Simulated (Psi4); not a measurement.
# C2H3BF (SMILES C=[C]BF) at UHF/def2-SVPD

Aim: the vertical electron affinity of C2H3BF at UHF/def2-SVPD, from 2 runs. 

The calculation is run with Psi4 1.11.

**1. The structure to begin with**

C2H3BF: 7 atoms, total charge 0, spin state doublet. As SMILES, `C=[C]BF`. The coordinates come from a GFN2-xTB relaxation. This is one conformer, not always the lowest.

Bond lengths: C1–C2 1.284 Å, C2–B3 1.482 Å, B3–F4 1.336 Å, C1–H5 1.085 Å, C1–H6 1.085 Å, B3–H7 1.175 Å. Angles: C1–C2–B3 178.7°, C2–B3–F4 119.5°, C2–C1–H5 123.1°, C2–C1–H6 123.2°, C2–B3–H7 123.2°, F4–B3–H7 117.2°, H5–C1–H6 113.7°.

**2. Energy and gradient at UHF/def2-SVPD**

File c2h3bf.xyz:

```xyz
7
C2H3BF
C     -0.739240     1.166810     0.113650
C     -0.055700     0.085330     0.002100
B      0.727900    -1.161970    -0.160850
F      1.279660    -1.738220     0.911270
H     -0.299040     2.156100     0.042360
H     -1.809590     1.177770     0.290350
H      0.896010    -1.685820    -1.198900
```

File calc.py:

```python
import psi4

psi4.set_memory(1600000000)
psi4.set_num_threads(1)
psi4.set_output_file('output.dat', False)

with open('c2h3bf.xyz') as f:
    atoms = ''.join(f.readlines()[2:])
molecule = psi4.geometry('0 2\n' + atoms + 'symmetry c1\nno_reorient\nno_com')

options = {'basis': 'def2-SVPD', 'reference': 'uhf', 'puream': True, 'e_convergence': 1e-09, 'd_convergence': 1e-08, 'scf_type': 'pk', 'maxiter': 200}
psi4.set_options(options)

e_tot, wfn = psi4.gradient('hf', molecule=molecule, return_wfn=True)
psi4.oeprop(wfn, 'MULLIKEN_CHARGES', 'MAYER_INDICES', 'QUADRUPOLE', title='HF')
print('gradient / Eh bohr^-1')
print(e_tot.np.round(6))
print(f'energy = {wfn.energy():.10f} Eh')
```

Command:

```sh
python calc.py
```

output.dat, shortened:

```text
[...]
  Running in c1 symmetry.
[...]
  Nuclear repulsion =   88.617305522116666
[...]
  Multiplicity = 2
[...]
  Nalpha       = 15
  Nbeta        = 14
[...]
    Number of basis functions: 107
[...]
   @UHF iter   1:  -201.35587432944689   -1.02373e+00   3.23346e-03 ADIIS/DIIS
[...]
   @UHF iter  18:  -201.44046413013933   -4.14957e-12   6.07583e-09 DIIS
[...]
   @S^2 Observed:                8.811662543E-01
[...]
    Orbital Energies [Eh]
    ---------------------
    Alpha Occupied:
       1A    -26.292627     2A    -11.264887     3A    -11.251474
       4A     -7.672452     5A     -1.583255     6A     -1.064477
       7A     -0.841362     8A     -0.754396     9A     -0.696261
      10A     -0.678468    11A     -0.661307    12A     -0.634930
      13A     -0.531344    14A     -0.423016    15A     -0.388919
    Alpha Virtual:
      16A      0.076149    17A      0.111990    18A      0.129522
      19A      0.132724    20A      0.157282    21A      0.169779
      22A      0.192725    23A      0.194153    24A      0.226712
      25A      0.231914    26A      0.244502    27A      0.254761
[...]
  @UHF Final Energy:  -201.44046413013933
   => Energetics <=
    Nuclear Repulsion Energy =             88.6173055221166663
    One-Electron Energy =                -451.2222740771819076
    Two-Electron Energy =                 161.1645044249258945
    Total Energy =                       -201.4404641301393326
  UHF NO Occupations:
  HONO-2 :   13  A 1.9966563
  HONO-1 :   14  A 1.9390534
[...]
  -Total Gradient:
     Atom            X                  Y                   Z
    ------   -----------------  -----------------  -----------------
       1        0.020632330998    -0.033052691666    -0.003067200642
       2       -0.006057801793     0.009624318108     0.000566211519
       3       -0.013468067347     0.017926598381    -0.011314553220
       4        0.002170446166    -0.002349026542     0.003965634757
       5       -0.004330739199    -0.000331778279     0.000638145081
       6        0.002238595388     0.003933058349    -0.000452996096
       7       -0.001184764213     0.004249521650     0.009664758601
[...]
 Multipole Moments:
 ------------------------------------------------------------------------------------
     Multipole            Electronic (a.u.)      Nuclear  (a.u.)        Total (a.u.)
 ------------------------------------------------------------------------------------
 L = 1.  Multiply by 2.5417464519 to convert [e a0] to [Debye]
 Dipole X            :        -17.7950173           17.3366876           -0.4583297
 Dipole Y            :         23.8545035          -23.2302899            0.6242136
 Dipole Z            :        -13.9759073           13.6541972           -0.3217101
 Magnitude           :                                                    0.8385739
 L = 2.  Multiply by 1.3450342976 to convert [e a0^2] to [Debye ang]
 Quadrupole XX       :       -105.8340508           88.7456173          -17.0884335
 Quadrupole XY       :        121.6054044         -120.4818380            1.1235663
[...]
  Mulliken Charges: (a.u.)
   Center  Symbol    Alpha    Beta     Spin     Total
       1     C     2.50016  3.46246 -0.96230  0.03738
       2     C     3.84613  2.13453  1.71160  0.01935
       3     B     2.32027  2.29654  0.02373  0.38318
       4     F     4.77214  4.75450  0.01764 -0.52664
       5     H     0.54239  0.43115  0.11124  0.02645
       6     H     0.54291  0.43194  0.11097  0.02516
       7     H     0.47600  0.48888 -0.01287  0.03512
   Total alpha = 15.00000, Total beta = 14.00000, Total charge = -0.00000
  Mayer Bond Indices:
[...]
```

On the terminal:

```text
gradient / Eh bohr^-1
[[ 0.020632 -0.033053 -0.003067]
 [-0.006058  0.009624  0.000566]
 [-0.013468  0.017927 -0.011315]
 [ 0.00217  -0.002349  0.003966]
 [-0.004331 -0.000332  0.000638]
 [ 0.002239  0.003933 -0.000453]
 [-0.001185  0.00425   0.009665]]
energy = -201.4404641301 Eh
```

It took 7.5 s on 1 thread of AMD EPYC 9R45 (Zen 5), shared host; peak memory 0.43 GiB.

**3. The singlet anion: the energy at HF/def2-SVPD**

File input.dat:

```
memory 1600 mb

molecule molecule1 {
  -1 1
  C     -0.739240     1.166810     0.113650
  C     -0.055700     0.085330     0.002100
  B      0.727900    -1.161970    -0.160850
  F      1.279660    -1.738220     0.911270
  H     -0.299040     2.156100     0.042360
  H     -1.809590     1.177770     0.290350
  H      0.896010    -1.685820    -1.198900
  units angstrom
  symmetry c1
  no_reorient
  no_com
}

set basis def2-SVPD
set puream true
set e_convergence 1e-09
set d_convergence 1e-08
set scf_type pk

result, w = energy("scf", return_wfn=True)
oeprop(w, "MULLIKEN_CHARGES", "MAYER_INDICES", "DIPOLE", title="SCF")
```

Command:

```sh
psi4 -i input.dat -o output.dat -n 1
```

output.dat, shortened:

```text
[...]
  Running in c1 symmetry.
[...]
  Nuclear repulsion =   88.617305522116666
[...]
  Multiplicity = 1
[...]
  Nalpha       = 15
  Nbeta        = 15
[...]
    Number of basis functions: 107
[...]
   @RHF iter   1:  -201.29800613994851   -9.65857e-01   4.54894e-03 DIIS/ADIIS
[...]
   @RHF iter  12:  -201.44273573623434   -9.29390e-12   5.52252e-09 DIIS
[...]
    Orbital Energies [Eh]
    ---------------------
    Doubly Occupied:
       1A    -26.066361     2A    -11.015857     3A    -10.975267
       4A     -7.401271     5A     -1.359680     6A     -0.790226
       7A     -0.580206     8A     -0.515177     9A     -0.469407
      10A     -0.456655    11A     -0.403878    12A     -0.382146
      13A     -0.284817    14A     -0.162001    15A     -0.060658
[...]
  @RHF Final Energy:  -201.44273573623434
   => Energetics <=
    Nuclear Repulsion Energy =             88.6173055221166663
    One-Electron Energy =                -458.2728691581655767
    Two-Electron Energy =                 168.2128278998145561
    Total Energy =                       -201.4427357362343400
[...]
 Multipole Moments:
 ------------------------------------------------------------------------------------
     Multipole            Electronic (a.u.)      Nuclear  (a.u.)        Total (a.u.)
 ------------------------------------------------------------------------------------
 L = 1.  Multiply by 2.5417464519 to convert [e a0] to [Debye]
 Dipole X            :        -17.8401773           17.3366876           -0.5034897
 Dipole Y            :         23.9569868          -23.2302899            0.7266970
 Dipole Z            :        -13.8493979           13.6541972           -0.1952006
 Magnitude           :                                                    0.9053693
[...]
  Mulliken Charges: (a.u.)
   Center  Symbol    Alpha    Beta     Spin     Total
       1     C     2.91804  2.91804  0.00000  0.16391
       2     C     3.04766  3.04766  0.00000 -0.09531
       3     B     2.61375  2.61375  0.00000 -0.22749
       4     F     4.80779  4.80779  0.00000 -0.61558
       5     H     0.56337  0.56337  0.00000 -0.12674
       6     H     0.56397  0.56397  0.00000 -0.12794
       7     H     0.48542  0.48542  0.00000  0.02916
   Total alpha = 15.00000, Total beta = 15.00000, Total charge = -1.00000
  Mayer Bond Indices:
[...]
```

Run time: 3.9 s. Hardware: 1 thread of AMD EPYC 9R45 (Zen 5), shared host; peak memory 0.43 GiB.

**4. Outcome**

At UHF/def2-SVPD:

| quantity | value |
| --- | --- |
| doublet C2H3BF: total energy | -201.44046 Eh |
| doublet C2H3BF: dipole moment | 2.13 D |
| doublet C2H3BF: HOMO energy (highest over α and β) | -10.58 eV |
| doublet C2H3BF: LUMO energy (lowest over α and β) | 1.07 eV |
| doublet C2H3BF: ⟨S²⟩ | 0.881 |
| doublet C2H3BF: largest force on an atom | 2.010 eV/Å |
| singlet anion: total energy | -201.44274 Eh |
| singlet anion: HOMO energy | -1.65 eV |
| singlet anion: LUMO energy | 6.06 eV |
| singlet anion: HOMO–LUMO gap (to an unbound level, set by the basis) | 7.71 eV |
| vertical electron affinity (to the singlet anion) | 0.062 eV |

**Reading.** At fixed nuclei the extra electron is bound by 0.06 eV (6.0 kJ/mol). The largest force (doublet C2H3BF) is 2.01 eV/Å: the shape isn't a stationary point for this species at this level. ⟨S²⟩ (doublet C2H3BF) is 0.88 where a pure doublet has 0.75: the reference is spin-contaminated. Mulliken charges (singlet anion) run from -0.62 on F4 to +0.16 on C1; in a basis this large or diffuse they mean little.
